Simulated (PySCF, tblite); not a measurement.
# C₅H₁₁BF₃P: geometry, infrared bands and NMR shifts

Wanted: the infrared bands and NMR shifts of C₅H₁₁BF₃P (`[BH3-][P@+](C)(CC)C(F)=C(F)F`), by calculation.

Computed with tblite 0.8.0 and PySCF 2.14.0, with density-fitted response routines of our own, on a single molecule in the gas phase. Atoms count from 0, in the outputs and in this text.

### Step 1. The starting structure

21 atoms, charge 0, multiplicity 1; geometry from: force field or distance geometry start.

Bonds of the start (Å): B0–P1 1.86, P1–C2 1.81, P1–C3 1.82, C3–C4 1.50, P1–C5 1.80, C5–F6 1.36, C5–C7 1.33, C7–F8 1.37, C7–F9 1.36, B0–H10 1.21, B0–H11 1.20, B0–H12 1.18, C2–H13 1.09, C2–H14 1.12, C2–H15 1.11, C3–H16 1.10, C3–H17 1.11, C4–H18 1.11, C4–H19 1.12, C4–H20 1.12.

### Step 2. Geometry optimisation with GFN2-xTB

Job settings and geometry (Å):

```
{"job": {"kind": "relax", "xc": "GFN2-xTB", "basis": "xTB"}, "charge": 0, "multiplicity": 1}
B     -2.086700    -0.652100     0.565500
P     -0.287600    -0.443700     0.120900
C      0.644700    -1.987600     0.293100
C      0.576800     0.803500     1.132200
C      1.924200     0.989600     0.506000
C     -0.234600     0.234400    -1.547500
F      0.518200    -0.335700    -2.529400
C     -0.954600     1.330800    -1.753900
F     -0.909600     1.833900    -3.029800
F     -1.708100     1.891800    -0.769300
H     -2.652500    -1.034600    -0.434600
H     -2.611200     0.381700     0.868600
H     -2.235100    -1.506900     1.371800
H      0.265400    -2.754100    -0.388700
H      0.582700    -2.331600     1.357600
H      1.715500    -1.828300     0.050000
H      0.600400     0.545600     2.205700
H      0.029900     1.758300     1.013000
H      2.039500     0.257600    -0.323800
H      2.053500     1.989500     0.013200
H      2.720400     0.874900     1.279100
```

On the command line:

```bash
> OMP_NUM_THREADS=1 python probes_run.py task.json out
```

The driver reads the jobs from task.json and runs them one after another.

The program printed:

```text
step      E/eV     max force
  0    -930.52565    2.343
  1    -930.86402    1.574
  2    -931.14079    1.339
  3    -931.24008    0.962
  4    -931.29838    0.515
  5    -931.31603    0.458
  6    -931.34312    0.332
  7    -931.36066    0.340
  8    -931.37751    0.350
  9    -931.39239    0.275
 10    -931.40774    0.310
 11    -931.41998    0.217
 12    -931.42922    0.249
 13    -931.43682    0.233
 14    -931.44462    0.246
 15    -931.45376    0.225
 16    -931.46294    0.217
 17    -931.47020    0.225
 18    -931.47565    0.181
 19    -931.48028    0.171
 20    -931.48510    0.263
 21    -931.49065    0.281
 22    -931.49590    0.194
 23    -931.49963    0.123
 24    -931.50234    0.118
 25    -931.50526    0.146
 26    -931.50902    0.169
 27    -931.51318    0.178
 28    -931.51658    0.173
 29    -931.51893    0.105
 30    -931.52097    0.102
 31    -931.52337    0.111
 32    -931.52584    0.147
 33    -931.52799    0.124
 34    -931.52986    0.101
 35    -931.53170    0.112
 36    -931.53353    0.114
 37    -931.53522    0.128
 38    -931.53677    0.122
 39    -931.53843    0.124
 40    -931.54029    0.102
 41    -931.54203    0.102
 42    -931.54352    0.074
 43    -931.54499    0.098
 44    -931.54667    0.113
 45    -931.54851    0.101
 46    -931.55012    0.087
 47    -931.55137    0.082
 48    -931.55260    0.087
 49    -931.55418    0.113
 50    -931.55625    0.119
 51    -931.55854    0.138
 52    -931.56124    0.131
 53    -931.56417    0.125
 54    -931.56843    0.152
 55    -931.57271    0.200
 56    -931.57764    0.229
 57    -931.57920    0.147
 58    -931.58137    0.126
 59    -931.58249    0.070
 60    -931.58348    0.057
 61    -931.58509    0.091
 62    -931.58689    0.110
 63    -931.58870    0.115
 64    -931.59019    0.116
 65    -931.59163    0.101
 66    -931.59337    0.090
 67    -931.59526    0.085
 68    -931.59702    0.108
 69    -931.59887    0.127
 70    -931.60139    0.122
 71    -931.60466    0.168
 72    -931.60713    0.158
 73    -931.61010    0.119
 74    -931.61178    0.093
 75    -931.61268    0.069
 76    -931.61381    0.083
 77    -931.61520    0.068
 78    -931.61656    0.076
 79    -931.61789    0.087
 80    -931.61953    0.128
 81    -931.62085    0.127
 82    -931.62224    0.105
 83    -931.62315    0.069
 84    -931.62401    0.053
 85    -931.62455    0.069
 86    -931.62553    0.065
 87    -931.62613    0.056
 88    -931.62657    0.048
 89    -931.62688    0.037
 90    -931.62723    0.042
 91    -931.62761    0.036
 92    -931.62793    0.044
 93    -931.62818    0.044
 94    -931.62841    0.039
 95    -931.62869    0.046
 96    -931.62909    0.043
 97    -931.62958    0.041
 98    -931.63007    0.048
 99    -931.63054    0.050
100    -931.63103    0.049
101    -931.63148    0.039
102    -931.63175    0.043
103    -931.63196    0.034
104    -931.63210    0.024
105    -931.63226    0.018
106    -931.63235    0.023
107    -931.63243    0.023
108    -931.63248    0.020
109    -931.63254    0.019
110    -931.63262    0.026
111    -931.63272    0.025
112    -931.63280    0.020
113    -931.63288    0.020
114    -931.63300    0.029
115    -931.63320    0.047
116    -931.63350    0.055
117    -931.63386    0.041
118    -931.63423    0.054
119    -931.63466    0.060
120    -931.63521    0.079
121    -931.63588    0.089
122    -931.63649    0.058
123    -931.63690    0.042
124    -931.63701    0.099
125    -931.63744    0.046
126    -931.63774    0.034
127    -931.63819    0.026
128    -931.63833    0.032
129    -931.63846    0.032
130    -931.63873    0.032
131    -931.63895    0.043
132    -931.63917    0.036
133    -931.63938    0.032
134    -931.63966    0.031
135    -931.63997    0.036
136    -931.64028    0.034
137    -931.64048    0.057
138    -931.64078    0.027
139    -931.64102    0.028
140    -931.64129    0.029
141    -931.64150    0.031
142    -931.64166    0.031
143    -931.64181    0.021
144    -931.64194    0.029
145    -931.64207    0.028
146    -931.64222    0.021
147    -931.64237    0.032
148    -931.64249    0.021
149    -931.64261    0.026
150    -931.64271    0.023
151    -931.64277    0.019
152    -931.64283    0.028
153    -931.64288    0.016
154    -931.64294    0.020
155    -931.64301    0.014
156    -931.64310    0.016
157    -931.64321    0.025
158    -931.64336    0.032
159    -931.64352    0.030
160    -931.64367    0.026
161    -931.64380    0.023
162    -931.64391    0.024
163    -931.64400    0.020
164    -931.64407    0.018
165    -931.64413    0.016
166    -931.64417    0.014
167    -931.64420    0.012
168    -931.64424    0.013
169    -931.64428    0.016
170    -931.64432    0.013
171    -931.64436    0.015
172    -931.64439    0.015
173    -931.64442    0.013
174    -931.64446    0.016
175    -931.64452    0.019
176    -931.64458    0.019
177    -931.64463    0.014
178    -931.64465    0.010
```

Step by step: (not every step is listed)

```tsv
step	energy from step 0 (eV)	largest force (eV/Å)
0	0.0000	2.3435
1	-0.3384	1.5739
2	-0.6151	1.3390
3	-0.7144	0.9620
4	-0.7727	0.5146
5	-0.7904	0.4576
6	-0.8175	0.3317
7	-0.8350	0.3398
8	-0.8519	0.3497
24	-0.9767	0.1185
40	-1.0146	0.1024
56	-1.0520	0.2292
72	-1.0815	0.1583
88	-1.1009	0.0477
104	-1.1064	0.0239
120	-1.1096	0.0787
136	-1.1146	0.0344
152	-1.1172	0.0282
168	-1.1186	0.0128
173	-1.1188	0.0133
174	-1.1188	0.0155
175	-1.1189	0.0191
176	-1.1189	0.0193
177	-1.1190	0.0145
178	-1.1190	0.0104
```

Distances of close pairs at the start and the end, largest changes first:

```tsv
bond	before (Å)	after (Å)	change (Å)
B0–P1	1.865	1.918	+0.053
C7–F8	1.372	1.324	-0.049
C7–F9	1.361	1.326	-0.034
P1–C5	1.802	1.836	+0.034
C4–H19	1.122	1.088	-0.034
C2–H14	1.120	1.089	-0.032
C4–H20	1.116	1.088	-0.028
C3–C4	1.497	1.524	+0.026
```

The next job starts from the end point, and lists it.

### Step 3. Infrared spectrum with GFN2-xTB

Job settings and geometry (Å):

```
{"job": {"kind": "ir", "xc": "GFN2-xTB", "basis": "xTB"}, "charge": 0, "multiplicity": 1}
B     -2.248081    -0.787090     0.751462
P     -0.456018    -0.440687     0.162286
C      0.623324    -1.908066    -0.009742
C      0.545346     0.759842     1.143805
C      1.964977     1.009833     0.649560
C     -0.319462     0.222853    -1.543971
F      0.054783    -0.652607    -2.495524
C     -0.720057     1.436185    -1.904362
F     -0.748326     1.942832    -3.126855
F     -1.101265     2.339521    -1.011106
H     -2.693206    -1.542781    -0.052375
H     -2.793698     0.266936     0.784012
H     -2.079216    -1.278691     1.824922
H      0.081873    -2.660531    -0.581059
H      0.812902    -2.300831     0.987797
H      1.562521    -1.680526    -0.509515
H      0.555809     0.356640     2.160777
H     -0.022515     1.692744     1.176623
H      2.573276     0.111796     0.721781
H      1.964385     1.347663    -0.384899
H      2.433728     1.781907     1.255911
```

The program printed:

```text
mode    cm-1     km/mol
  1      29.2      0.82
  2      62.2      0.99
  3      87.1      4.23
  4     109.4      1.73
  5     122.5      1.88
  6     145.9      1.55
  7     149.6      0.91
  8     170.4      2.03
  9     171.6      0.70
 10     212.0      6.29
 11     230.1      0.03
 12     246.7      0.44
 13     273.9      7.47
 14     315.4      4.13
 15     377.0      7.66
 16     398.5     12.49
 17     457.5      2.36
 18     466.5     14.26
 19     557.4     17.22
 20     641.3     13.02
 21     682.5     25.90
 22     724.8     10.92
 23     729.7     11.16
 24     752.0      9.93
 25     796.0     62.11
 26     863.8     49.10
 27     877.6     63.40
 28     982.5     79.71
 29    1002.6     42.67
 30    1013.1     11.84
 31    1067.0     74.64
 32    1079.0    116.33
 33    1144.8    163.77
 34    1195.0     31.60
 35    1199.2    144.42
 36    1201.3     84.91
 37    1212.1     14.62
 38    1258.0      2.95
 39    1311.0      6.19
 40    1407.2      3.81
 41    1420.2      5.38
 42    1430.2      5.36
 43    1438.6      2.90
 44    1493.6      3.97
 45    1500.1      4.43
 46    1729.9    194.32
 47    2426.2    152.52
 48    2455.7    144.94
 49    2479.2    125.11
 50    2946.4      9.37
 51    2969.5      6.20
 52    3007.0      1.95
 53    3012.3      2.69
 54    3016.6      5.62
 55    3029.5     22.37
 56    3036.2     21.81
 57    3046.2     19.31
```

Which atoms move in the most intense modes:

```tsv
cm⁻¹	km/mol	atoms
1079	116.3	H10 24 %, H12 23 %, H11 22 %, B0 13 %
1145	163.8	C5 63 %, F6 26 %
1199	144.4	C7 38 %, H12 17 %, H10 14 %
1201	84.9	H11 37 %, H10 31 %
1730	194.3	C7 56 %, C5 41 %
2426	152.5	H12 92 %
2456	144.9	H10 93 %
2479	125.1	H11 93 %
```

### Step 4. Nuclear shieldings: PBE0/pcSseg-1

The job, as its differences from that of step 3:

```diff
@@ -1,2 +1,2 @@
-{"job": {"kind": "ir", "xc": "GFN2-xTB", "basis": "xTB"}, "charge": 0, "multiplicity": 1}
+{"job": {"kind": "nmr", "xc": "PBE0", "basis": "pcSseg-1"}, "charge": 0, "multiplicity": 1}
 B     -2.248081    -0.787090     0.751462
```

Method: GIAO PBE0/pcSseg-1 NMR shielding, non-relativistic, gas phase.

The program printed:

```text
coarse grid: 18224 points
cycle   1  E = -861.8502606806  dE =  1.289e+00  |g| = 8.612e-01  |ddm| = 4.037e+00
cycle   2  E = -861.7165737800  dE =  1.337e-01  |g| = 1.250e+00  |ddm| = 1.716e+00
cycle   3  E = -862.0054671300  dE = -2.889e-01  |g| = 1.433e-01  |ddm| = 1.009e+00
cycle   4  E = -862.0094084936  dE = -3.941e-03  |g| = 4.676e-02  |ddm| = 1.686e-01
cycle   5  E = -862.0098201298  dE = -4.116e-04  |g| = 1.538e-02  |ddm| = 5.459e-02
cycle   6  E = -862.0098604813  dE = -4.035e-05  |g| = 5.049e-03  |ddm| = 1.647e-02
cycle   7  E = -862.0098655609  dE = -5.080e-06  |g| = 1.241e-03  |ddm| = 5.208e-03
final grid: 173080 points
cycle   8  E = -862.0875899255  dE = -5.942e-05  |g| = 1.028e-02  |ddm| = 3.577e-02
cycle   9  E = -862.0875782814  dE =  1.164e-05  |g| = 1.315e-02  |ddm| = 1.714e-02
cycle  10  E = -862.0876143365  dE = -3.606e-05  |g| = 1.648e-03  |ddm| = 9.734e-03
cycle  11  E = -862.0876148726  dE = -5.360e-07  |g| = 3.429e-04  |ddm| = 1.635e-03
cycle  12  E = -862.0876148948  dE = -2.222e-08  |g| = 1.498e-04  |ddm| = 4.286e-04
cycle  13  E = -862.0876149000  dE = -5.206e-09  |g| = 3.729e-05  |ddm| = 1.620e-04
cycle  14  E = -862.0876149003  dE = -2.894e-10  |g| = 1.020e-05  |ddm| = 4.180e-05
converged SCF energy = -862.0876149003

GIAO shielding tensors (ppm)
atom      isotropic    diamagn.    paramagn.     s11        s22        s33       span
  0 B      147.801     188.965     -41.164    141.475    144.585    157.343     15.868
  1 P      306.566     968.495    -661.930    241.583    319.928    358.186    116.603
  2 C      179.209     255.379     -76.169    170.415    179.624    187.589     17.175
  3 C      164.276     255.904     -91.629    153.086    162.469    177.272     24.186
  4 C      177.223     247.975     -70.753    169.601    174.272    187.796     18.195
  5 C       52.454     260.857    -208.403     12.563     59.234     85.565     73.002
  6 F      377.308     472.039     -94.731    297.741    399.745    434.439    136.699
  7 C       15.999     251.221    -235.222    -57.012     48.940     56.068    113.080
  8 F      252.836     469.651    -216.815    204.847    271.598    282.063     77.216
  9 F      281.968     477.169    -195.201    256.964    288.521    300.419     43.455
 10 H       30.750      29.321       1.429     27.236     29.178     35.835      8.599
 11 H       30.811      29.579       1.231     26.987     29.950     35.495      8.508
 12 H       31.071      29.572       1.500     27.446     29.395     36.373      8.927
 13 H       30.004      30.619      -0.615     25.670     27.300     37.041     11.371
 14 H       30.731      31.327      -0.596     26.486     27.630     38.077     11.592
 15 H       29.981      32.353      -2.372     25.659     28.181     36.103     10.445
 16 H       30.172      32.944      -2.771     25.071     28.975     36.470     11.399
 17 H       29.583      33.566      -3.984     25.326     28.303     35.119      9.793
 18 H       30.654      30.979      -0.325     25.380     29.949     36.633     11.253
 19 H       30.578      31.412      -0.834     25.310     30.766     35.658     10.349
 20 H       30.272      28.495       1.777     24.990     27.058     38.766     13.776
```

Wall time 93 s (1 thread of Intel Xeon Platinum 8259CL at 2.50GHz, shared host); peak memory 1.1 GiB.

Shifts follow as δ = σ(reference) − σ, with reference shieldings (ppm) from runs at the same level and on the same kind of geometry: ¹H TMS 31.72, ¹³C TMS 186.9, ¹⁹F CFCl3 170.9, ³¹P H3PO4 318.4, ¹¹B BF3·OEt2 100.1. The references are single molecules in the gas phase, so shifts against H2O, NH3, PH3, H3PO4 or CFCl3 are not on the usual liquid scales and can be off by tens of ppm. Atoms listed in one row are averaged.

```tsv
atoms	environment	σ (ppm)	δ (ppm)	δ scaled to CDCl3
C7	fully substituted alkene carbon	16.0	170.9	164.9
C5	fully substituted alkene carbon	52.5	134.5	129.3
C3	sp3 CH2 bonded to P	164.3	22.6	20.2
C4	methyl carbon	177.2	9.7	7.6
C2	methyl carbon bonded to P	179.2	7.7	5.6
H17	hydrogen on an sp3 CH2 bonded to P	29.58	2.13	2.12
H16	hydrogen on an sp3 CH2 bonded to P	30.17	1.54	1.56
H13, H14, H15	hydrogen on a methyl carbon bonded to P	30.24	1.48	1.50
H18, H19, H20	hydrogen on a methyl carbon	30.50	1.22	1.25
H10, H11, H12	hydrogen on a boron bonded to P	30.88	0.84	–
B0	boron bonded to P, 3 H	147.8	-47.7	–
P1	phosphorus bonded to 3 C, B	306.6	11.8	–
F8	vinylic fluorine	252.8	-81.9	–
F9	vinylic fluorine	282.0	-111.0	–
F6	vinylic fluorine	377.3	-206.4	–
```

The scaled column applies a straight-line fit of computed shieldings to shifts measured in CDCl3, and one for carbons that bear F (root-mean-square error 0.16 ppm for H, 1.9 ppm for C).

Charges from the same density, by scheme (e):

```tsv
atoms	Mulliken	IAO	Hirshfeld	ESP fit
B0	-0.12	-0.68	-0.17	-0.31
P1	0.26	1.05	0.37	0.53
C2	-0.43	-0.63	-0.15	-0.63
C3	-0.44	-0.45	-0.10	-0.04
C4	-0.26	-0.42	-0.12	-0.23
C5	-0.05	-0.04	0.00	-0.07
F6	-0.26	-0.25	-0.07	-0.12
C7	0.60	0.53	0.16	0.34
F8	-0.23	-0.22	-0.06	-0.12
F9	-0.23	-0.24	-0.04	-0.12
```

Mayer bond orders: B0–P1 0.84, P1–C2 1.00, P1–C3 0.94, C3–C4 1.03, P1–C5 0.85, C5–F6 0.93, C5–C7 1.72, C7–F8 1.04, C7–F9 1.00.

### Step 5. Results

| quantity | value |
| --- | --- |
| strongest single infrared mode (GFN2-xTB) | 1730 cm⁻¹, 194 km/mol |
| zero-point energy (GFN2-xTB) | 94.6 kcal/mol |
| ¹³C shifts against TMS (PBE0/pcSseg-1) | 170.9, 134.5, 22.6, 9.7, 7.7 ppm |
| ¹H shifts against TMS (PBE0/pcSseg-1, means over atoms taken as alike) | 2.13, 1.54, 1.48, 1.22, 0.84 ppm |
| ¹¹B shifts against BF3·OEt2 (PBE0/pcSseg-1) | -47.7 ppm |
| ³¹P shifts against H3PO4 (PBE0/pcSseg-1) | 11.8 ppm |
| ¹⁹F shifts against CFCl3 (PBE0/pcSseg-1) | -81.9, -111.0, -206.4 ppm |

In words: Over 178 steps the energy fell by 1.119 eV; of the close pairs, B0–P1 changed most, 1.865 to 1.918 Å. No mode is imaginary among the 57: a minimum at this level. The strongest single mode, at 1730 cm⁻¹, moves mainly C7 and C5. GFN2-xTB is a fitted tight-binding method: band positions and strengths are rough. Its intensities can rank the bands wrongly. At PBE0/pcSseg-1: The widest tensor belongs to F6: span 137 ppm, with a paramagnetic part of -95 ppm.
